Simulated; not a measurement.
# Al2SiSe6: what a guessed cell relaxes into, part 3 of 3

Aim: relax a trial structure of Al2SiSe6 and see where it ends.

DFT PBE, scalar-relativistic, plane waves, PAW. Earlier steps stand in the parts before.

## (4) Full relaxation

The end of the coarse run is made exact in the group found at a tolerance of 0.06 Å and reduced to its primitive cell.

Input file input.yaml:

```yaml
crystal:
  lattice:
    - [0.0, 4.6214370708, 4.6214370708]
    - [4.6214370708, 0.0, 4.6214370708]
    - [4.6214370708, 4.6214370708, 0.0]
  atoms:
    - { symbol: Al, position: [0.5, 0.5, 0.5] }
    - { symbol: Al, position: [0.25, 0.25, 0.25] }
    - { symbol: Si, position: [0.0, 0.0, 0.0] }
    - { symbol: Se, position: [0.9845380788, 0.5154619212, 0.5154619212] }
    - { symbol: Se, position: [0.5154619212, 0.9845380788, 0.9845380788] }
    - { symbol: Se, position: [0.5154619212, 0.5154619212, 0.9845380788] }
    - { symbol: Se, position: [0.9845380788, 0.9845380788, 0.5154619212] }
    - { symbol: Se, position: [0.9845380788, 0.5154619212, 0.9845380788] }
    - { symbol: Se, position: [0.5154619212, 0.9845380788, 0.5154619212] }
basis:
  ecutwfc: 420
kpoints:
  mp_grid: { grid: [8, 8, 8] }
hamiltonian:
  xc: pbe
scf:
  occupations: { method: gaussian, width: 0.1 }
output:
  forces: true
  stress: true
  eigenvalues: true
relax:
  adjacent_minimum: "off"
  f_tol: 0.01
  max_steps: 80
  cell: { stress_tol: 0.05 }
```

Launch:

```sh
> dft run input.yaml --threads 1 --pin off --max-ram 2560MiB --backend cpu --events-out ev --progress --plain --runs-dir out
```

The program printed:

```text
Warning: RAYON_NUM_THREADS=1 ignored (pool sized by the plan → 1); use --threads N
Engine: dft, x86_64-unknown-linux-gnu
Pseudopotentials: kind: paw
Pseudopotential: Al, paw, valence charge 3, recommended cutoff 420 eV (normal), Al.paw
Pseudopotential: Si, paw, valence charge 4, recommended cutoff 420 eV (normal), Si.paw
Pseudopotential: Se, paw, valence charge 16, recommended cutoff 420 eV (normal), Se.paw
Functional definition: PBE
  parameter kappa = 0.804
  parameter beta = 0.06672455060314922
  exchange = pbe_x(kappa = kappa, mu = beta*pi^2/3)
  correlation = pbe_c(beta = beta)
Crystal: 9 atoms, lattice volume = 197.406 Å³
Basis set: ecut = 420 eV, 3839 PW (Γ), exchange–correlation on 90×90×90 points (8 copies of the dense FFT grid, shifted against one another)
Bands: 64, of which v1, the nominal top of the filled ones, is band 53 counted from 1 (52 counted from 0)
Symmetry: 24 space group operations
Space group: F-43m (ITA 216), of the structure as read, at distance tolerance 5.8e-5 Å
k-points: 29 of 512 (time reversal used)
Non-local potential: Al, projectors of the file, l = 0: 2, l = 1: 2, l = 2: 1
Non-local potential: Si, projectors of the file, l = 0: 2, l = 1: 2, l = 2: 2
Non-local potential: Se, projectors of the file, l = 0: 2, l = 1: 2, l = 2: 3, l = 3: 1
PAW form: soft (Blöchl's): semilocal exchange-correlation on the pseudo side does not see the compensation charge
PAW one-centre angular grid: Al, 110 points (default); XC on 64 Gauss nodes
PAW one-centre angular grid: Si, 110 points (default); XC on 64 Gauss nodes
PAW one-centre angular grid: Se, 590 points (default); XC on 64 Gauss nodes
Initial density: superposition of atomic densities (neutral atoms: chi_scale 0, normalization atom), corrected by the library's trained network
Initial wavefunctions: pseudopotential atomic-orbital guess
Functional: x = pbe(κ = 0.804, μ = 0.2195149727645171), c = pbe(β = 0.06672455060314922)
SCF iter   1: F=—  HF=-34521.735237 eV  |F-HF|=—  |Δ(HF+E_count)|=         —  Δρ=3.83e-3  dr2=5.56e-2  ethr=1.77e-3  ⟨swp⟩=8.2  Hψ=7371  notcnv=0  defer=2
preconditioner: auto → Kerker (q_TF=auto, 2.460 Å⁻¹)  [metal: Δε(μ)=0.009 eV  Ē_g=8.257 eV  σ=0.100 eV  W_gap=0.05  n_scr=58 (ndim 8)  ℏωp=17.9 eV  f_vac=0.000  D(μ)=9.90/eV (n_scr^D=88)]
SCF iter   2: F=—  HF=-34521.724204 eV  |F-HF|=—  |Δ(HF+E_count)|=   1.10e-2  Δρ=2.28e-3  dr2=2.48e-2  ethr=5.25e-5  ⟨swp⟩=1.0  Hψ=2146  notcnv=0  defer=5
SCF iter   3: F=—  HF=-34521.718440 eV  |F-HF|=—  |Δ(HF+E_count)|=   5.76e-3  Δρ=5.79e-4  dr2=9.24e-4  ethr=2.34e-5  ⟨swp⟩=2.0  Hψ=2409  notcnv=0  defer=5
SCF iter   4: F=—  HF=-34521.718110 eV  |F-HF|=—  |Δ(HF+E_count)|=   3.30e-4  Δρ=2.91e-4  dr2=2.97e-4  ethr=8.71e-7  ⟨swp⟩=2.0  Hψ=3291  notcnv=0  defer=5
SCF iter   5: F=—  HF=-34521.718049 eV  |F-HF|=—  |Δ(HF+E_count)|=   6.11e-5  Δρ=1.01e-4  dr2=6.11e-5  ethr=2.80e-7  ⟨swp⟩=2.1  Hψ=3287  notcnv=0  defer=5
SCF iter   6: F=—  HF=-34521.718063 eV  |F-HF|=—  |Δ(HF+E_count)|=   1.42e-5  Δρ=3.10e-5  dr2=2.72e-6  ethr=5.76e-8  ⟨swp⟩=3.0  Hψ=3525  notcnv=0  defer=5
SCF iter   7: F=—  HF=-34521.718064 eV  |F-HF|=—  |Δ(HF+E_count)|=   1.17e-6  Δρ=7.37e-6  dr2=1.44e-7  ethr=2.57e-9  ⟨swp⟩=2.0  Hψ=2421  notcnv=0  defer=5
SCF iter   8: F=-34521.718064 eV  HF=-34521.718064 eV  |F-HF|=8.22e-10  |Δ(HF+E_count)|=   6.39e-8  Δρ=1.58e-6  dr2=8.43e-9  ethr=9.43e-11  ⟨swp⟩=9.1  Hψ=7406  notcnv=0
SCF 1 converged in 8 iterations: F = -34521.718064 eV  dr2 = 8.43e-9
relax step   1: F+E_penalty+E_count = -34521.71806431 eV  Δ(F+E_penalty+E_count) = +0.000e0 eV  max|allowed force component| = 9.036e-2 eV/Å  Δτ_max = 0.0000 Å  P = -0.086 GPa  Ω = 197.406 Å³  (8 SCF iters, dr2 threshold 1.00e-7 eV, accepted)
Crystal: 9 atoms, lattice volume = 195.344 Å³
Initial density: handed on by an earlier stage of this run
Initial wavefunctions: those handed on with the density
iter 1 solved again at ethr=2.59e-6 eV; its pass at ethr=3.10e-3 eV (dr2=2.74e-3 eV) is discarded
SCF iter   1: F=—  HF=-34521.719372 eV  |F-HF|=—  |Δ(HF+E_count)|=         —  Δρ=9.29e-4  dr2=2.69e-3  ethr=2.59e-6  ⟨swp⟩=2.0  Hψ=8131  notcnv=0
preconditioner: auto → Kerker (q_TF=auto, 2.464 Å⁻¹)  [metal: Δε(μ)=0.019 eV  Ē_g=8.290 eV  σ=0.100 eV  W_gap=0.10  n_scr=58 (ndim 8)  ℏωp=18.0 eV  f_vac=0.000  D(μ)=9.47/eV (n_scr^D=64)]
SCF iter   2: F=—  HF=-34521.719062 eV  |F-HF|=—  |Δ(HF+E_count)|=   3.10e-4  Δρ=5.51e-4  dr2=1.21e-3  ethr=2.54e-6  ⟨swp⟩=1.0  Hψ=1856  notcnv=0
SCF iter   3: F=—  HF=-34521.718830 eV  |F-HF|=—  |Δ(HF+E_count)|=   2.32e-4  Δρ=1.00e-4  dr2=2.65e-5  ethr=1.14e-6  ⟨swp⟩=2.0  Hψ=2290  notcnv=0
SCF iter   4: F=—  HF=-34521.718851 eV  |F-HF|=—  |Δ(HF+E_count)|=   2.11e-5  Δρ=1.76e-5  dr2=1.09e-6  ethr=2.50e-8  ⟨swp⟩=2.0  Hψ=2434  notcnv=0
iter 5 did not close the SCF: its close was put off for the readings that it lacked (scf_convergence_deferred on its scf_iter line)
SCF iter   5: F=-34521.718851 eV  HF=-34521.718851 eV  |F-HF|=7.67e-8  |Δ(HF+E_count)|=   1.07e-7  Δρ=6.60e-6  dr2=1.84e-7  ethr=1.03e-9  ⟨swp⟩=2.0  Hψ=2506  notcnv=0
SCF iter   6: F=-34521.718851 eV  HF=-34521.718851 eV  |F-HF|=2.82e-8  |Δ(HF+E_count)|=   1.27e-8  Δρ=2.12e-6  dr2=1.56e-8  ethr=1.74e-10  ⟨swp⟩=3.3  Hψ=6807  notcnv=0
SCF 2 converged in 6 iterations: F = -34521.718851 eV  dr2 = 1.56e-8
relax step   2: F+E_penalty+E_count = -34521.71885100 eV  Δ(F+E_penalty+E_count) = -7.867e-4 eV  max|allowed force component| = 5.443e-2 eV/Å  Δτ_max = 0.0170 Å  P = +0.306 GPa  Ω = 195.344 Å³  energy of the carried Pulay correction = +1.969e-4 eV  (6 SCF iters, dr2 threshold 5.10e-7 eV, accepted)
Crystal: 9 atoms, lattice volume = 196.613 Å³
iter 1 solved again at ethr=5.68e-7 eV; its pass at ethr=3.10e-3 eV (dr2=6.03e-4 eV) is discarded
SCF iter   1: F=—  HF=-34521.721174 eV  |F-HF|=—  |Δ(HF+E_count)|=         —  Δρ=4.09e-4  dr2=5.98e-4  ethr=5.68e-7  ⟨swp⟩=2.0  Hψ=8050  notcnv=0
preconditioner: auto → Kerker (q_TF=auto, 2.461 Å⁻¹)  [metal: Δε(μ)=0.020 eV  Ē_g=8.268 eV  σ=0.100 eV  W_gap=0.11  n_scr=58 (ndim 8)  ℏωp=18.0 eV  f_vac=0.000  D(μ)=9.70/eV (n_scr^D=88)]
SCF iter   2: F=—  HF=-34521.721111 eV  |F-HF|=—  |Δ(HF+E_count)|=   6.27e-5  Δρ=2.46e-4  dr2=2.75e-4  ethr=5.64e-7  ⟨swp⟩=1.0  Hψ=1856  notcnv=0
SCF iter   3: F=—  HF=-34521.721058 eV  |F-HF|=—  |Δ(HF+E_count)|=   5.27e-5  Δρ=4.89e-5  dr2=5.16e-6  ethr=2.60e-7  ⟨swp⟩=2.0  Hψ=2340  notcnv=0
SCF iter   4: F=—  HF=-34521.721086 eV  |F-HF|=—  |Δ(HF+E_count)|=   2.78e-5  Δρ=8.55e-6  dr2=4.41e-7  ethr=4.86e-9  ⟨swp⟩=2.0  Hψ=2472  notcnv=0
iter 5 did not close the SCF: its close was put off for the readings that it lacked (scf_convergence_deferred on its scf_iter line)
SCF iter   5: F=-34521.721086 eV  HF=-34521.721086 eV  |F-HF|=4.01e-8  |Δ(HF+E_count)|=   1.42e-8  Δρ=4.02e-6  dr2=5.80e-8  ethr=4.16e-10  ⟨swp⟩=2.0  Hψ=3205  notcnv=0
SCF iter   6: F=-34521.721086 eV  HF=-34521.721086 eV  |F-HF|=1.27e-8  |Δ(HF+E_count)|=   5.17e-9  Δρ=1.74e-6  dr2=1.43e-8  ethr=5.47e-11  ⟨swp⟩=2.2  Hψ=6319  notcnv=0
SCF 3 converged in 6 iterations: F = -34521.721086 eV  dr2 = 1.43e-8
relax step   3: F+E_penalty+E_count = -34521.72108625 eV  Δ(F+E_penalty+E_count) = -2.235e-3 eV  max|allowed force component| = 5.035e-3 eV/Å  Δτ_max = 0.0073 Å  P = +0.022 GPa  Ω = 196.613 Å³  energy of the carried Pulay correction = +7.553e-5 eV  (6 SCF iters, dr2 threshold 2.34e-7 eV, accepted)
Initial wavefunctions: pseudopotential atomic-orbital guess (no wavefunctions were taken with the density)
iter 1 solved again at ethr=2.75e-7 eV; its pass at ethr=3.10e-3 eV (dr2=2.91e-4 eV) is discarded
SCF iter   1: F=—  HF=-34521.720982 eV  |F-HF|=—  |Δ(HF+E_count)|=         —  Δρ=2.96e-6  dr2=2.91e-8  ethr=2.75e-7  ⟨swp⟩=2.6  Hψ=11232  notcnv=0
eigensolver tolerance schedule: the retry pair's looser diagonalisation over-reported the residual by 9997.06 of it (diagonalisation noise at 7.83 of the residual, at the tolerance the schedule requests for it); recorded, not acted on — ethr = c·dr2/N_el stays at c = 1.0e-1
preconditioner: auto → Kerker (q_TF=auto, 2.461 Å⁻¹)  [metal: Δε(μ)=0.019 eV  Ē_g=8.266 eV  σ=0.100 eV  W_gap=0.11  n_scr=58 (ndim 8)  ℏωp=18.0 eV  f_vac=0.000  D(μ)=9.68/eV (n_scr^D=88)]
SCF iter   2: F=—  HF=-34521.721012 eV  |F-HF|=—  |Δ(HF+E_count)|=   3.03e-5  Δρ=1.74e-6  dr2=7.82e-9  ethr=2.75e-11  ⟨swp⟩=3.0  Hψ=4620  notcnv=0
SCF iter   3: F=—  HF=-34521.721012 eV  |F-HF|=—  |Δ(HF+E_count)|=   2.02e-9  Δρ=1.08e-6  dr2=3.76e-9  ethr=7.38e-12  ⟨swp⟩=1.0  Hψ=1856  notcnv=0
SCF iter   4: F=—  HF=-34521.721012 eV  |F-HF|=—  |Δ(HF+E_count)|=  8.29e-10  Δρ=2.68e-7  dr2=1.55e-10  ethr=3.55e-12  ⟨swp⟩=2.0  Hψ=2519  notcnv=0
iter 5 did not close the SCF: its close was put off for the readings that it lacked (scf_convergence_deferred on its scf_iter line)
SCF iter   5: F=-34521.721012 eV  HF=-34521.721012 eV  |F-HF|=2.91e-11  |Δ(HF+E_count)|=  9.46e-11  Δρ=5.89e-8  dr2=1.03e-11  ethr=1.00e-12  ⟨swp⟩=1.0  Hψ=1856  notcnv=0
SCF iter   6: F=-34521.721012 eV  HF=-34521.721012 eV  |F-HF|=7.28e-12  |Δ(HF+E_count)|=  1.46e-11  Δρ=2.03e-8  dr2=1.75e-12  ethr=1.00e-12  ⟨swp⟩=2.7  Hψ=5640  notcnv=0
SCF 4 converged in 6 iterations: F = -34521.721012 eV  dr2 = 1.75e-12
relax step   4: F+E_penalty+E_count = -34521.72101248 eV  Δ(F+E_penalty+E_count) = +7.377e-5 eV  max|allowed force component| = 5.059e-3 eV/Å  Δτ_max = 0.0000 Å  P = +0.021 GPa  Ω = 196.613 Å³  stress off target by 2.13e-2 GPa  SCF on the basis re-selected at this cell (its energy is not comparable with the rows above)  (6 SCF iters)
basis re-selected at this cell: Δ(F+E_penalty+E_count) = +7.377e-5 eV, ΔP = -0.000 GPa vs the last step (what re-selecting the basis moved, of the pressure what is left beyond the Pulay correction that the steps carried, after the strain that the cell walked since its last selection, with what the two solves' SCF thresholds leave and, on support functions, any second-order correction that the steps lacked; it is no measure of the basis error at this ecutwfc). This SCF's stress stands 2.13e-2 GPa from its target on what of the cell is left free (relax.cell.stress_tol is 5.00e-2 GPa) and its largest allowed force component is 5.06e-3 eV/Å (relax.f_tol is 1.00e-2 eV/Å): within both
SCF converged after 6 iterations
Free energy (F): -34521.721012 eV
Harris-Foulkes:  -34521.721012 eV  (|F-HF|=7.28e-12)
Internal energy: -34521.672590 eV  (E = F + TS)
E sigma→0 (E₀):  -34521.696801 eV
Entropy (-TS):   -0.048422 eV (-5.380 meV/atom)
Fermi energy:    8.102214 eV
--- Per-component energies (eV) ---
  E_band       = -2253.166446
  E_kinetic    = 781.290338
  E_local      = -15361.704741  (includes V_loc(G=0)·N_el)
  E_nonlocal   = -3522.053878
  E_hartree    = 7617.414129
  E_xc         = -753.116133
  E_vxc        = -684.644172  (∫ρ·V_xc dr)
  E_paw        = -12916.226541  (= ΣΔE_a)
  E_vpaw       = 1299.121448  (= ΣTr[D̂ρ^β])
  E_aug_tail   = -0.003567  (compensation charges beyond the density's cutoff)
  E_ewald      = -10367.272198
  E_smearing   = -0.048422  (= −TS)
  E_closure    = -0.000000  (closes the sum)
  Σ components = -34521.721012   (vs F -34521.721012, Δ=0.00e0)
--- Forces (eV/Å), atoms counted from 1 ---
  atom   1  Al    -0.00000000     0.00000000    -0.00000000
  atom   2  Al     0.00000000     0.00000000     0.00000000
  atom   3  Si     0.00000000    -0.00000000    -0.00000000
  atom   4  Se     0.00505903    -0.00000000    -0.00000000
  atom   5  Se    -0.00505903    -0.00000000     0.00000000
  atom   6  Se    -0.00000000     0.00000000     0.00505903
  atom   7  Se     0.00000000    -0.00000000    -0.00505903
  atom   8  Se     0.00000000    -0.00505903     0.00000000
  atom   9  Se    -0.00000000     0.00505903     0.00000000
  max |Σ_I F_I| component: 7.23e-18 eV/Å
--- Stress (GPa, compression-positive) ---
        0.021337       0.000000       0.000000
        0.000000       0.021337       0.000000
        0.000000       0.000000       0.021337
  P = ⅓ Tr σ = 0.0213 GPa (0.213 kbar)
--- Band table (eV; the first three rows and the last of 29) ---
  k-point 0: bands = ["-39.5829", "-39.5811", "-39.5811", "-39.5811", "-39.5801", "-39.5801", "-39.5770", "-39.5770", "-39.5760", "-39.5760", "-39.5760", "-39.5723", "-39.5704", "-39.5704", "-39.5704", "-39.5643", "-39.5643", "-39.5643", "-39.5549", "-39.5527", "-39.5527", "-39.5527", "-39.5506", "-39.5506", "-39.5505", "-39.5505", "-39.5505", "-39.5458", "-39.5458", "-39.5458", "-6.5154", "-4.4658", "-4.4658", "-4.4658", "-3.4848", "-3.4848", "0.7834", "1.7042", "2.9619", "2.9619", "2.9619", "3.1362", "3.1362", "3.1362", "4.9845", "7.3494", "7.3494", "7.3494", "7.9522", "7.9522", "7.9522", "8.5534", "8.5534", "9.4391", "9.4391", "9.4391", "10.6739", "11.5432", "11.5432", "11.5432", "12.9823", "12.9823", "13.2721", "13.2721"]
  k-point 1: bands = ["-39.5829", "-39.5811", "-39.5810", "-39.5810", "-39.5801", "-39.5801", "-39.5769", "-39.5769", "-39.5760", "-39.5760", "-39.5759", "-39.5724", "-39.5703", "-39.5703", "-39.5703", "-39.5644", "-39.5644", "-39.5643", "-39.5549", "-39.5527", "-39.5526", "-39.5526", "-39.5507", "-39.5507", "-39.5506", "-39.5505", "-39.5505", "-39.5459", "-39.5459", "-39.5459", "-6.4607", "-4.5814", "-4.4413", "-4.4413", "-3.5353", "-3.5353", "0.9355", "1.5012", "2.9855", "3.0723", "3.0723", "3.2640", "3.2640", "3.3201", "5.2261", "7.1216", "7.1216", "7.4044", "7.5578", "7.9205", "7.9205", "8.3272", "8.3272", "9.2590", "9.2590", "9.3332", "11.0095", "11.1476", "11.4698", "11.4698", "13.0438", "13.1040", "13.1040", "13.4835"]
  k-point 2: bands = ["-39.5828", "-39.5812", "-39.5810", "-39.5810", "-39.5802", "-39.5802", "-39.5769", "-39.5769", "-39.5761", "-39.5761", "-39.5757", "-39.5725", "-39.5703", "-39.5700", "-39.5700", "-39.5647", "-39.5647", "-39.5643", "-39.5547", "-39.5528", "-39.5525", "-39.5525", "-39.5507", "-39.5507", "-39.5507", "-39.5504", "-39.5504", "-39.5462", "-39.5462", "-39.5459", "-6.3004", "-4.8787", "-4.3700", "-4.3700", "-3.6675", "-3.6675", "1.1191", "1.4109", "2.7548", "3.3594", "3.3594", "3.6441", "3.6441", "3.9485", "5.6129", "6.5176", "6.5176", "7.1121", "7.5636", "7.5678", "7.5678", "8.0449", "8.0449", "8.9963", "8.9963", "9.0567", "10.0692", "11.3182", "11.3182", "11.6388", "12.0421", "13.1978", "13.1978", "13.6667"]
  k-point 28: bands = ["-39.5825", "-39.5811", "-39.5811", "-39.5810", "-39.5803", "-39.5802", "-39.5768", "-39.5766", "-39.5759", "-39.5758", "-39.5757", "-39.5729", "-39.5702", "-39.5694", "-39.5693", "-39.5653", "-39.5653", "-39.5646", "-39.5542", "-39.5524", "-39.5523", "-39.5523", "-39.5511", "-39.5510", "-39.5508", "-39.5502", "-39.5501", "-39.5469", "-39.5468", "-39.5460", "-5.6211", "-5.2292", "-4.7099", "-4.6834", "-3.8627", "-3.7408", "0.9316", "2.7969", "2.9369", "3.4956", "4.2355", "4.2464", "5.0617", "5.1093", "5.2687", "5.6218", "5.8319", "6.2068", "6.6705", "7.0923", "7.2484", "7.5790", "7.7176", "8.1075", "8.1768", "8.4297", "9.5156", "9.5564", "10.5324", "11.1033", "11.1162", "12.2104", "14.2834", "15.1471"]
--- Relaxed structure (3 steps of the walk, 3 accepted, 1 SCFs on fresh bases) ---
  F+E_penalty+E_count = -34521.72101248 eV   max|allowed force component| = 5.059e-3 eV/Å   (the final SCF, on the basis selected at the relaxed cell)
  cell:  # Å, volume = 196.6128 Å³
    - [-4.2323433948239e-33, 4.615236438335478, 4.615236438335478]
    - [4.615236438335478, -1.11620493595619e-32, 4.615236438335478]
    - [4.615236438335478, 4.615236438335478, -1.589756074263424e-32]
  atoms:
    - { symbol: Al, position: [0.5, 0.5, 0.5] }
    - { symbol: Al, position: [0.25, 0.25, 0.25] }
    - { symbol: Si, position: [7.29875442169896e-20, 1.0426792030998093e-20, 1.0426792030997756e-20] }
    - { symbol: Se, position: [0.9834906840600767, 0.5165093159399233, 0.5165093159399232] }
    - { symbol: Se, position: [0.5165093159399236, 0.9834906840600764, 0.9834906840600763] }
    - { symbol: Se, position: [0.5165093159399233, 0.5165093159399233, 0.9834906840600767] }
    - { symbol: Se, position: [0.9834906840600764, 0.9834906840600764, 0.5165093159399236] }
    - { symbol: Se, position: [0.9834906840600764, 0.5165093159399236, 0.9834906840600763] }
    - { symbol: Se, position: [0.5165093159399233, 0.9834906840600767, 0.5165093159399232] }
```

Run time: 95 s. Hardware: 1 thread of Intel Xeon at 2.80GHz (Skylake/Cascade Lake), shared host; peak memory 0.67 GiB.

Relaxation path:

```
step  E - E(step 1) (eV/cell)  largest force component (eV/Å)  pressure (GPa)  volume (Å³)
   1                   0.0000                          0.0904           -0.09       197.41
   2                  -0.0008                          0.0544            0.31       195.34
   3                  -0.0030                          0.0050            0.02       196.61
   4                  -0.0029                          0.0051            0.02       196.61
```

Step 1 is the start. Step 4 repeats the geometry before it on a plane-wave basis chosen anew for that cell, so its energy need not be comparable with the rows above.

Lengths and angles in the start's conventional setting:

|  | before | after | change |
| --- | --- | --- | --- |
| a (Å) | 9.243 | 9.230 | -0.1 % |
| b (Å) | 9.243 | 9.230 | -0.1 % |
| c (Å) | 9.243 | 9.230 | -0.1 % |
| volume (Å³/atom) | 21.93 | 21.85 | -0.4 % |
| shortest distance (Å) | 2.454 | 2.460 | +0.3 % |
| space group (0.01 Å) | F-43m | F-43m | same |

Forces and stress were held to the start's 24 operations: a distortion of lower symmetry was not tested.

## (5) Summary of results

What follows sums up all 3 parts. Changes of volume or cell count from the first structure of part 1.

| quantity | value |
| --- | --- |
| symmetry at the end (tolerance 0.05 Å) | space group F-43m (No. 216) |
| conventional cell | a = 9.230 Å, b = 9.230 Å, c = 9.230 Å, α = 90.00°, β = 90.00°, γ = 90.00° |
| volume | 21.85 Å³/atom |
| energy over the elements | +0.40 eV/atom |
| gap on the mesh | none (metal) |

In words: The space group F-43m (No. 216) is kept, and the volume per atom shrinks by 19.6 % from the first guess. With a positive formation energy it can't be a ground state. No finished test with a distortion of lower symmetry is shown, so the end may be a saddle point. The final runs have no spin polarisation, so a magnetic state may lie lower.
